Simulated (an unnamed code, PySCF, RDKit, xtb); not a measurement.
# Which structure has the formula B2NClF?

Given the formula B2NClF (odd number of electrons) and nothing else, which arrangement of the atoms is the most stable in the gas at 298.15 K, and what are its properties?

Plan: many cheap relaxations first (GFN2-xTB), then density-functional screening, relaxation at B3LYP-D3(BJ)/6-311G**, vibrations and a final energy. The numbers are computed, not measured.

6 further runs of the same task are left out: 6 set aside as unsound or not needed.

## (1) Drawing up candidates

A program enumerates the bonding patterns with one Lewis structure each (two rings at most, one unusual centre or charged pair), with their diastereomers. O–O, O–halogen and N–halogen bonds and N–N–N chains are not drawn. That gives 8 candidates.

| label | SMILES | spin |
| --- | --- | --- |
| c002 | [B]=NB(F)Cl | doublet |
| c338 | [N]=[B-](Cl)[B+]F | doublet |
| c426 | F[B]/N=B/Cl | doublet |
| c430 | F[B@-]1(Cl)[B+][N]1 | doublet |
| c737 | [N]=[B-](F)[B+]Cl | doublet |
| c771 | FB1[N]B1Cl | doublet |
| c865 | [N]=BB(F)Cl | doublet |
| c868 | F[B]/N=B\Cl | doublet |

Candidates are built by distance geometry, with a force field where one applies, in up to four conformers (letters a to d). 5 starts with atoms placed at random are added, to find patterns that the rules miss.

## (2) Cheap relaxation of all starts

All 25 starts are relaxed the same way. One of them, c002b (enumerated, embedded by distance geometry and UFF), in full:

start.xyz

```xyz
5
c002b
B     -1.185468    -2.417365    -2.000307
B     -0.408861     0.145844    -1.623642
Cl     0.543996     1.402548    -2.297375
F     -0.916374     0.237608    -0.258431
N     -0.778288    -1.028310    -2.248157
```

The run is started by

```console
xtb start.xyz --gfn 2 --opt --uhf 1
```

The log of the run, shortened:

```text
* xtb version 6.7.1
[...]
          :  # basis functions                  26          :
[...]
          :  # electrons                        25          :
[...]
          :  Hamiltonian                  GFN2-xTB          :
[...]
          :  net charge                          0          :
          :  unpaired electrons                  1          :
[...]
   *** convergence criteria satisfied after 15 iterations ***
[...]
   *** GEOMETRY OPTIMIZATION CONVERGED AFTER 14 ITERATIONS ***
[...]
   *** convergence criteria satisfied after 3 iterations ***
[...]
         ::                     SUMMARY                     ::
         :::::::::::::::::::::::::::::::::::::::::::::::::::::
         :: total energy             -14.697057823850 Eh    ::
         :: gradient norm              0.000639619268 Eh/a0 ::
         :: HOMO-LUMO gap              2.815270943065 eV    ::
         ::.................................................::
         :: SCC energy               -14.801187062961 Eh    ::
         :: -> isotropic ES            0.069801568385 Eh    ::
         :: -> anisotropic ES          0.000453718040 Eh    ::
         :: -> anisotropic XC          0.002142607224 Eh    ::
         :: -> dispersion             -0.003028615655 Eh    ::
         :: repulsion energy           0.104129239110 Eh    ::
         :: add. restraining           0.000000000000 Eh    ::
         :: total charge              -0.000000000000 e     ::
         :::::::::::::::::::::::::::::::::::::::::::::::::::::
[...]
        13        1.0000           -0.3756028             -10.2207 (HOMO)
        14                         -0.2721435              -7.4054 (LUMO)
[...]
     #   Z          covCN         q      C6AA      α(0)
     1   5 B        0.842     0.274    54.199    15.489
     2   5 B        2.386     0.519    18.867     8.085
     3  17 Cl       0.852    -0.217   105.957    15.747
     4   9 F        0.736    -0.260    11.876     4.070
     5   7 N        1.697    -0.316    28.892     7.945
[...]
     #   Z sym  total        # sym  WBO       # sym  WBO       # sym  WBO
 ---------------------------------------------------------------------------
     1   5 B    2.434 --     5 N    2.273
     2   5 B    3.350 --     5 N    1.172     3 Cl   1.058     4 F    1.054
     3  17 Cl   1.200 --     2 B    1.058
     4   9 F    1.171 --     2 B    1.054
     5   7 N    3.510 --     1 B    2.273     2 B    1.172
 ---------------------------------------------------------------------------
[...]
molecular dipole:
                 x           y           z       tot (Debye)
 q only:       -0.309      -1.136      -0.399
   full:       -0.354      -1.217      -0.379       3.363
molecular quadrupole (traceless):
[...]
          | TOTAL ENERGY              -14.697057823850 Eh   |
          | GRADIENT NORM               0.000639619268 Eh/α |
          | HOMO-LUMO GAP               2.815270943065 eV   |
           -------------------------------------------------
[...]
```

## (3) Distinct minima at GFN2-xTB

25 of the 25 relaxations converged; 21 ended on a minimum already found. 4 distinct structures remain:

```
label             start  SMILES after     spin  energy (kcal/mol)           note
c868a             drawn   F[B]/N=B\Cl  doublet                0.0               
c002b  drawn and random   [B]=NB(F)Cl  doublet                7.7               
c338b             drawn    FB1[N]B1Cl  doublet               13.9  bonds changed
 c898  random and drawn   [N]=BB(F)Cl  doublet               44.5
```

GFN2-xTB has no spin polarisation, so it can't rank spin states and is rough for open shells.

## (4) Screening with a density functional

A choice of the minima (the low ones first, few conformers of a pattern, up to a cap) and the lowest that fell apart get a single point at r2SCAN-D4/def2-SVP on the tight-binding geometry, and one at HF/STO-3G for comparison. The first, c868a:

input.yaml

```yaml
crystal:
  periodic: [false, false, false]
  atoms:
    - {symbol: B, position_ang: [-0.388080, -1.252644, -0.498842]}
    - {symbol: B, position_ang: [-1.775400, -0.500730, -2.603609]}
    - {symbol: Cl, position_ang: [-2.871112, -0.137217, -3.764293]}
    - {symbol: F, position_ang: [0.912241, -1.125653, -0.289048]}
    - {symbol: N, position_ang: [-1.028837, -0.835574, -1.626291]}
basis:
  gaussian:
    orbitals: def2-SVP
magnetization:
  spin_polarized: true
  initial_magnetization: 1
hamiltonian:
  xc: r2scan
  dispersion: d4
scf:
  lower_state_search: off
output: {orbitals: {seedname: orbitals}}
```

The run is started by

```console
dft run input.yaml --threads 2 --pin off --max-ram 4350MiB --events-out events.jsonl --progress --plain --runs-dir runs
```

The log of the run, shortened:

```text
Warning: RAYON_NUM_THREADS=2 ignored (pool sized by the plan → 2); use --threads N
Functional definition: r2SCAN
  name "r2SCAN"
[...]
823 factors; their error is unknown
[...]
mean field -18072.00676054 eV, -664.1339988036 hartree, gradient 2.3e-6 eV, S^2 0.756915; 0 other end points of the search recorded, 0 dependent functions left out
reference -18072.00677052 eV, -664.1339991703 hartree; 22, 21 occupied and 52, 53 virtual orbitals, 823 factors
Total energy: -18072.03340979 eV, -664.1349781457 hartree
Checks for a lower state left out: stability, starts, cluster_reference, orbital_swaps, neighbouring_geometries, increment
```

Run time: 2.2 s. Hardware: 2 threads of Intel Xeon Platinum 8259CL at 2.50GHz (Skylake/Cascade Lake), shared host.

Relative energies in kcal/mol, each column from its lowest structure that stays in one piece:

| label | SMILES | spin | GFN2-xTB | HF/STO-3G | r2SCAN-D4/def2-SVP |
| --- | --- | --- | --- | --- | --- |
| c338b | FB1[N]B1Cl | doublet | 13.9 | 12.6 | 0.0 |
| c868a | F[B]/N=B\Cl | doublet | 0.0 | 13.1 | 0.3 |
| c002b | [B]=NB(F)Cl | doublet | 7.7 | 0.0 | 0.4 |
| c898 | [N]=BB(F)Cl | doublet | 44.5 | 43.4 | 54.7 |

## (5) Refinement at B3LYP-D3(BJ)/6-311G**

3 candidates are relaxed at B3LYP-D3(BJ)/6-311G** (chosen among the lowest in one piece). The first, c338b:

input.yaml

```yaml
crystal:
  periodic: [false, false, false]
  atoms:
    - {symbol: B, position_ang: [0.302751, 1.764014, -1.210366]}
    - {symbol: B, position_ang: [-1.219726, 2.193893, -0.813791]}
    - {symbol: Cl, position_ang: [1.623734, 1.104310, -1.992879]}
    - {symbol: F, position_ang: [-2.520732, 2.316707, -0.850695]}
    - {symbol: "N", position_ang: [-0.084525, 2.520124, -0.117176]}
basis:
  gaussian:
    orbitals: 6-311G_st__st_-spherical.json
magnetization:
  spin_polarized: true
  initial_magnetization: 1
hamiltonian:
  xc: {name: B3LYP}
  dispersion: d3bj
relax:
  f_tol: 0.003
```

The basis set 6-311G** is read from a file made from the Basis Set Exchange's data (not shown).

The run is started by

```console
dft run input.yaml --threads 2 --pin off --max-ram 4350MiB --events-out events.jsonl --progress --plain --runs-dir runs
```

The log of the run, shortened:

```text
Warning: RAYON_NUM_THREADS=2 ignored (pool sized by the plan → 2); use --threads N
[...]
Functional definition: B3LYP
  name "B3LYP"
[...]
929 factors; integrals over basis functions are off by at most 4.6e-4 eV
[...]
mean field -18085.87935207 eV, -664.6438071391 hartree, gradient 6.1e-5 eV, S^2 0.752099; 0 other end points of the search recorded, 0 dependent functions left out
[...]
reference -18085.87956731 eV, -664.6438150492 hartree; 22, 21 occupied and 76, 77 virtual orbitals, 929 factors
relax step   1: F+E_penalty+E_count = -18086.05437331 eV  Δ(F+E_penalty+E_count) = +0.000e0 eV  max|allowed force component| = 1.171e0 eV/Å  Δτ_max = 0.0000 Å  (31 SCF iters, accepted)
[...]
relax step   5: F+E_penalty+E_count = -18086.14366436 eV  Δ(F+E_penalty+E_count) = -2.439e-5 eV  max|allowed force component| = 3.053e-2 eV/Å  Δτ_max = 0.0031 Å  (28 SCF iters, accepted)
[...]
relax step   6: F+E_penalty+E_count = -18086.14369154 eV  Δ(F+E_penalty+E_count) = -2.719e-5 eV  max|allowed force component| = 2.260e-3 eV/Å  Δτ_max = 0.0018 Å  (25 SCF iters, accepted)
929 factors; integrals over basis functions are off by at most 4.6e-4 eV
[...]
mean field -18085.97149192 eV, -664.6471932164 hartree, gradient 7.1e-5 eV, S^2 0.751933; 1 other end points of the search recorded, 0 dependent functions left out
[...]
reference -18085.97170779 eV, -664.6472011492 hartree; 22, 21 occupied and 76, 77 virtual orbitals, 929 factors
Total energy: -18086.14390741 eV, -664.6535293685 hartree
Atom 0 at     0.334180     1.778279    -1.182555 Å, force    -0.000197     0.001530     0.002260 eV/Å
Atom 1 at    -1.247878     2.211427    -0.791956 Å, force    -0.001647    -0.000773    -0.001407 eV/Å
Atom 2 at     1.658284     1.075510    -2.031297 Å, force    -0.000200     0.000108     0.000148 eV/Å
Atom 3 at    -2.545575     2.314736    -0.857999 Å, force     0.001781     0.000472     0.001006 eV/Å
Atom 4 at    -0.097509     2.519096    -0.121099 Å, force     0.000264    -0.001337    -0.002007 eV/Å
Dipole moment:    -0.066042    -0.092429    -0.153177 e Å
```

Run time: 24 s. Hardware: 2 threads of Intel Xeon Platinum 8259CL at 2.50GHz (Skylake/Cascade Lake), shared host.

Energy change by step (eV): 0.0000, -0.0594, -0.0891, -0.0893, -0.0893, -0.0893.

After the run. Bond lengths: B1–B2 1.686 Å, B1–Cl3 1.723 Å, B2–F4 1.303 Å, B1–N5 1.364 Å, B2–N5 1.367 Å. Angles: B1–B2–F4 160.5°, B1–B2–N5 51.8°, F4–B2–N5 147.7°, B2–B1–Cl3 160.1°, B2–B1–N5 51.9°, Cl3–B1–N5 148.0°, B1–N5–B2 76.2°.

## (6) The relaxed candidates

```csv
label,spin,r2SCAN-D4/def2-SVP (kcal/mol),"B3LYP-D3(BJ)/6-311G**, relaxed (kcal/mol)",time
c338b,doublet,0.0,0.0,24 s
c868a,doublet,0.3,0.6,30 s
c002b,doublet,0.4,2.4,26 s
```

c338b: Bond lengths: B1–B2 1.686 Å, B1–Cl3 1.723 Å, B2–F4 1.303 Å, B1–N5 1.364 Å, B2–N5 1.367 Å. Angles: B1–B2–F4 160.5°, B1–B2–N5 51.8°, F4–B2–N5 147.7°, B2–B1–Cl3 160.1°, B2–B1–N5 51.9°, Cl3–B1–N5 148.0°, B1–N5–B2 76.2°.

c868a: Bond lengths: B2–Cl3 1.688 Å, B1–F4 1.324 Å, B1–N5 1.386 Å, B2–N5 1.258 Å. Angles: Cl3–B2–N5 179.3°, F4–B1–N5 125.5°, B1–N5–B2 169.3°.

c002b: Bond lengths: B2–Cl3 1.772 Å, B2–F4 1.325 Å, B1–N5 1.251 Å, B2–N5 1.401 Å. Angles: Cl3–B2–F4 117.1°, Cl3–B2–N5 121.2°, F4–B2–N5 121.6°, B1–N5–B2 178.8°.

## (7) Are they minima? Harmonic frequencies

The lowest few in one piece go on as finalists. Harmonic vibrations at B3LYP-D3(BJ)/6-311G** test each finalist and give the zero-point energy and the thermal terms. The first, c338b:

input.yaml

```yaml
crystal:
  periodic: [false, false, false]
  atoms:
    - {symbol: B, position_ang: [0.334180, 1.778279, -1.182555]}
    - {symbol: B, position_ang: [-1.247878, 2.211427, -0.791956]}
    - {symbol: Cl, position_ang: [1.658284, 1.075510, -2.031297]}
    - {symbol: F, position_ang: [-2.545575, 2.314736, -0.857999]}
    - {symbol: "N", position_ang: [-0.097509, 2.519096, -0.121099]}
basis:
  gaussian:
    orbitals: 6-311G_st__st_-spherical.json
phonons: {}
magnetization:
  spin_polarized: true
  initial_magnetization: 1
scf:
  lower_state_search: off
hamiltonian:
  xc: {name: B3LYP}
  dispersion: d3bj
```

The basis set 6-311G** is read from a file made from the Basis Set Exchange's data (not shown).

The run is started by

```console
dft run input.yaml --threads 2 --pin off --max-ram 4350MiB --events-out events.jsonl --progress --plain --runs-dir runs
```

The log of the run, shortened:

```text
Warning: RAYON_NUM_THREADS=2 ignored (pool sized by the plan → 2); use --threads N
[... 2 set-up lines as earlier in the session ...]
[...]
930 factors; integrals over basis functions are off by at most 3.4e-4 eV
[...]
mean field -18085.97149064 eV, -664.6471931691 hartree, gradient 5.0e-6 eV, S^2 0.751933; 0 other end points of the search recorded, 0 dependent functions left out
[...]
reference -18085.97170648 eV, -664.6472011012 hartree; 22, 21 occupied and 76, 77 virtual orbitals, 930 factors
[...]
930 factors; integrals over basis functions are off by at most 3.4e-4 eV
mean field -18085.97139607 eV, -664.6471896938 hartree, gradient 2.9e-6 eV, S^2 0.751929; 0 other end points of the search recorded, 0 dependent functions left out
[...]
reference -18085.97161193 eV, -664.6471976266 hartree; 22, 21 occupied and 76, 77 virtual orbitals, 930 factors
[...]
930 factors; integrals over basis functions are off by at most 3.4e-4 eV
[...]
mean field -18085.97135720 eV, -664.6471882654 hartree, gradient 2.3e-6 eV, S^2 0.751927; 0 other end points of the search recorded, 0 dependent functions left out
[...]
reference -18085.97157301 eV, -664.6471961964 hartree; 22, 21 occupied and 76, 77 virtual orbitals, 930 factors
Total energy: -18086.14390608 eV, -664.6535293199 hartree
Atom 0 at     0.334180     1.778279    -1.182555 Å, force    -0.000202     0.001527     0.002258 eV/Å
Atom 1 at    -1.247878     2.211427    -0.791956 Å, force    -0.001714    -0.000782    -0.001439 eV/Å
Atom 2 at     1.658284     1.075510    -2.031297 Å, force    -0.000192     0.000114     0.000157 eV/Å
Atom 3 at    -2.545575     2.314736    -0.857999 Å, force     0.001825     0.000481     0.001029 eV/Å
Atom 4 at    -0.097509     2.519096    -0.121099 Å, force     0.000284    -0.001340    -0.002006 eV/Å
Dipole moment:    -0.066041    -0.092429    -0.153177 e Å
Vibrations: 179.45 274.08 398.24 480.30 488.08 803.92 1059.76 1420.19 1687.22 cm⁻¹, zero-point energy 0.421003 eV
Checks for a lower state left out: stability, starts, cluster_reference, orbital_swaps, neighbouring_geometries, increment
```

It took 65 s on 2 threads of Intel Xeon Platinum 8259CL at 2.50GHz (Skylake/Cascade Lake), shared host.

## (8) Zero-point energy and free-energy terms

At 298.15 K and 1 atm, ideal gas, rigid rotor and harmonic oscillator:

```csv
label,SMILES,spin,point group,lowest mode (cm⁻¹),zero-point (kcal/mol),G − E (kcal/mol)
c338b,FB1[N]B1Cl,doublet,Cs,179,9.7,-8.6
c868a,F[B]/N=B\Cl,doublet,Cs,98,9.2,-9.5
c002b,[B]=NB(F)Cl,doublet,Cs,136,9.7,-9.0
```

## (9) The final energy

Each finalist gets a single point at CCSD(T)/def2-SVP + MP2/def2-TZVPP - MP2/def2-SVP.

c338b, CCSD(T)/def2-SVP:

input.yaml

```yaml
crystal:
  periodic: [false, false, false]
  atoms:
    - symbol: B
      position_ang: [0.334180, 1.778279, -1.182555]
    - symbol: B
      position_ang: [-1.247878, 2.211427, -0.791956]
    - symbol: Cl
      position_ang: [1.658284, 1.075510, -2.031297]
    - symbol: F
      position_ang: [-2.545575, 2.314736, -0.857999]
    - symbol: N
      position_ang: [-0.097509, 2.519096, -0.121099]
basis:
  gaussian:
    orbitals: def2-SVP
total_charge: 0
magnetization:
  spin_polarized: true
  initial_magnetization: 1
correlation:
  method: ccsd_t
  frozen_orbitals: {B: 1, F: 1, "N": 1, Cl: 5}
scf:
  omitted_lower_state_checks: [cluster_reference]
```

The run is started by

```console
dft run input.yaml --threads 2 --pin off --max-ram 4350MiB --events-out events.jsonl --progress --plain --runs-dir runs
```

The log of the run, shortened:

```text
Warning: RAYON_NUM_THREADS=2 ignored (pool sized by the plan → 2); use --threads N
Functional definition: HF
  name "HF"
[...]
712 factors; integrals over basis functions are off by at most 9.4e-4 eV
[...]
mean field -18028.24221157 eV, -662.5256812936 hartree, gradient 2.5e-6 eV, S^2 0.758402; 1 other end points of the search recorded, 0 dependent functions left out
9 core orbitals not correlated: weight in the atoms' cores, before any rotation towards them, 1.000 or more for the frozen orbitals, at most 0.000 for the correlated occupied ones
reference -18028.24221157 eV, -662.5256812936 hartree; 13, 12 occupied and 52, 53 virtual orbitals, 712 factors
second order -16.90893249 eV of doubles, -0.00000000 eV of singles
cycle   1  -16.95017632 eV  change   -4.1e-2 eV  update   1.0e-1
[...]
cycle  10  -17.45494979 eV  change    1.6e-5 eV  update   1.6e-5
perturbative correction -0.57058868 eV, -0.0209687473 hartree
Total energy: -18046.26775003 eV, -663.1881076141 hartree
Checks for a lower state left out: cluster_reference
```

Run time: 7.8 s. Hardware: 2 threads of Intel Xeon Platinum 8259CL at 2.50GHz (Skylake/Cascade Lake), shared host.

## (10) c338b at MP2/def2-TZVPP

input.yaml

```yaml
crystal:
  periodic: [false, false, false]
  atoms:
    - {symbol: B, position_ang: [0.334180, 1.778279, -1.182555]}
    - {symbol: B, position_ang: [-1.247878, 2.211427, -0.791956]}
    - {symbol: Cl, position_ang: [1.658284, 1.075510, -2.031297]}
    - {symbol: F, position_ang: [-2.545575, 2.314736, -0.857999]}
    - {symbol: N, position_ang: [-0.097509, 2.519096, -0.121099]}
basis:
  gaussian:
    orbitals: def2-TZVPP
magnetization:
  spin_polarized: true
  initial_magnetization: 1
correlation:
  method: mp2
  frozen_orbitals: {B: 1, F: 1, "N": 1, Cl: 5}
```

The run is started by

```console
dft run input.yaml --threads 2 --pin off --max-ram 4350MiB --events-out events.jsonl --progress --plain --runs-dir runs
```

The log of the run:

```text
Warning: RAYON_NUM_THREADS=2 ignored (pool sized by the plan → 2); use --threads N
[... 2 set-up lines as earlier in the session ...]
  exchange = exact_x
  correlation = 0
1050 factors; integrals over basis functions are off by at most 1.6e-3 eV
mean field evaluation 1: about -18035.2521 eV, gradient 2.9e1 eV
mean field evaluation 2: about -18035.2578 eV, gradient 2.9e1 eV
mean field evaluation 4: about -18039.0807 eV, gradient 3.1e0 eV
mean field evaluation 8: about -18039.1902 eV, gradient 1.9e-1 eV
mean field evaluation 16: about -18034.3495 eV, gradient 5.6e0 eV
mean field -18039.19087955 eV, -662.9280374206 hartree, gradient 2.9e-6 eV, S^2 0.760617; 1 other end points of the search recorded, 0 dependent functions left out
9 core orbitals not correlated: weight in the atoms' cores, before any rotation towards them, 1.000 or more for the frozen orbitals, at most 0.000 for the correlated occupied ones
reference -18039.19087955 eV, -662.9280374206 hartree; 13, 12 occupied and 144, 145 virtual orbitals, 1050 factors
second order -21.68062898 eV of doubles, -0.00000000 eV of singles
Total energy: -18060.87150853 eV, -663.7247858399 hartree
```

Run time: 5.4 s. Hardware: 2 threads of Intel Xeon Platinum 8259CL at 2.50GHz (Skylake/Cascade Lake), shared host.

## (11) c868a at CCSD(T)/def2-SVP

input.yaml

```yaml
crystal:
  periodic: [false, false, false]
  atoms:
    - {symbol: B, position_ang: [-0.365972, -1.252441, -0.495834]}
    - {symbol: B, position_ang: [-1.810698, -0.520305, -2.571226]}
    - {symbol: Cl, position_ang: [-2.884084, -0.119651, -3.811448]}
    - {symbol: F, position_ang: [0.931873, -1.134829, -0.264248]}
    - {symbol: N, position_ang: [-1.022307, -0.824592, -1.639327]}
basis:
  gaussian: {orbitals: def2-SVP}
scf: {omitted_lower_state_checks: [cluster_reference]}
correlation: {method: ccsd_t, frozen_orbitals: {B: 1, F: 1, "N": 1, Cl: 5}}
magnetization: {spin_polarized: true, initial_magnetization: 1}
```

The run is started by

```console
dft run input.yaml --threads 2 --pin off --max-ram 4350MiB --events-out events.jsonl --progress --plain --runs-dir runs
```

The log of the run, shortened:

```text
Warning: RAYON_NUM_THREADS=2 ignored (pool sized by the plan → 2); use --threads N
[... 2 set-up lines as earlier in the session ...]
[...]
714 factors; integrals over basis functions are off by at most 9.3e-4 eV
[...]
mean field -18028.71934536 eV, -662.5432156369 hartree, gradient 3.4e-6 eV, S^2 0.757288; 0 other end points of the search recorded, 0 dependent functions left out
9 core orbitals not correlated: weight in the atoms' cores, before any rotation towards them, 1.000 or more for the frozen orbitals, at most 0.000 for the correlated occupied ones
reference -18028.71934536 eV, -662.5432156369 hartree; 13, 12 occupied and 52, 53 virtual orbitals, 714 factors
second order -16.42435455 eV of doubles, -0.00000000 eV of singles
cycle   1  -16.51038863 eV  change   -8.6e-2 eV  update   1.1e-1
[...]
cycle  11  -17.01717323 eV  change    1.7e-5 eV  update   2.2e-5
perturbative correction -0.52091900 eV, -0.0191434202 hartree
Total energy: -18046.25743759 eV, -663.1877286387 hartree
Checks for a lower state left out: cluster_reference
```

Run time: 6.6 s. Hardware: 2 threads of Intel Xeon Platinum 8259CL at 2.50GHz (Skylake/Cascade Lake), shared host.

(Part 1 of 2 ends here.)
